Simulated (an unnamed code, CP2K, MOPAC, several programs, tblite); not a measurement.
Energy against volume for SrMg2O3 as one 6-atom ordering (I4/mmm) on the rocksalt lattice, at fixed shape and fractional coordinates, computed by several methods (PBE and r2SCAN, where shown, with plane waves in the unnamed code); the cell shown is that of r2SCAN. With free coordinates or axes held, a curve is too stiff, and on another method's shape its minimum isn't the method's own volume. It is tetragonal, I4/mmm (No. 139); a = 3.332 Å, c = 13.558 Å in the conventional setting, 12.54 Å³ an atom. Around Mg lie 6 O at 1.99–2.37 Å; around O lie 5 Mg at 1.99–2.36 Å and 1 Sr at 2.42 Å; around O lie 4 Sr at 2.36 Å and 2 Mg at 2.37 Å; around Sr lie 6 O at 2.36–2.42 Å. The calculation is spin-unpolarised, and the structure need not be a phase that has been made. Energies count from each curve's lowest point; fits are third-order Birch-Murnaghan.

```
Mg O Sr
1.0
    -1.66586    1.66586    6.77908
     1.66586   -1.66586    6.77908
     1.66586    1.66586   -6.77908
Mg O Sr
2 3 1
Direct
  0.82528 0.82528 0.00000
  0.17472 0.17472 0.00000
  0.67872 0.67872 0.00000
  0.00000 0.00000 0.00000
  0.32128 0.32128 0.00000
  0.50000 0.50000 0.00000
```

Task: PBE, on the shape of its own relaxed cell, gives
```tsv
V (Å³/atom)	E (meV/atom)
12.103	18.27
12.489	4.32
12.875	0.00
13.261	3.86
13.648	14.73
```
What equilibrium volume and bulk modulus follow?

Result: V₀ = 12.88 Å³ an atom and B₀ = 113 GPa.

light PBE (260 eV, its own mesh), on the shape of the cell shown:
```
V (Å³/atom)  E (meV/atom)
     11.538         81.34
     12.040         22.09
     12.542          3.16
     13.043          0.00
     13.545          9.71
     14.047         24.87
```
The points scatter about a smooth fit, as a low cutoff and a light mesh can make them, so no fit is quoted.

GFN2-xTB (tblite), on the shape of the cell shown, as a cluster of 108 atoms at the zone centre:
```csv
V (Å³/atom),E (meV/atom)
11.037,0.00
11.789,134.39
12.542,270.14
13.294,405.39
14.047,538.25
```
This method gives a far smaller gap than DFT in a full basis, or none.
The lowest point is an end point, so the minimum isn't bracketed.

PM7 (MOPAC), on the shape of the cell shown, as a cluster of 108 atoms at the zone centre:
```
V (Å³/atom)  E (meV/atom)
     11.037         76.37
     11.789          0.00
     12.542         22.03
     13.294         90.08
     14.047        178.53
```
The points scatter about a smooth fit, so no fit is quoted.

PBE/DZVP (CP2K), on the shape of the cell shown:
```
V (Å³/atom)  E (meV/atom)
     11.037        175.84
     11.789         70.89
     12.542         16.77
     13.294          0.00
     14.047         10.82
```
V₀ = 13.34 Å³ an atom and B₀ = 102 GPa.

The runs are scalar-relativistic, without spin-orbit coupling.

Wall times: PBE single point in the unnamed code (11 runs, 6 atoms), 0.7 to 3.8 s each on 2 threads. They ran on Arm Neoverse V1. The hosts were shared, so the times are rough. The unnamed code was a development build.
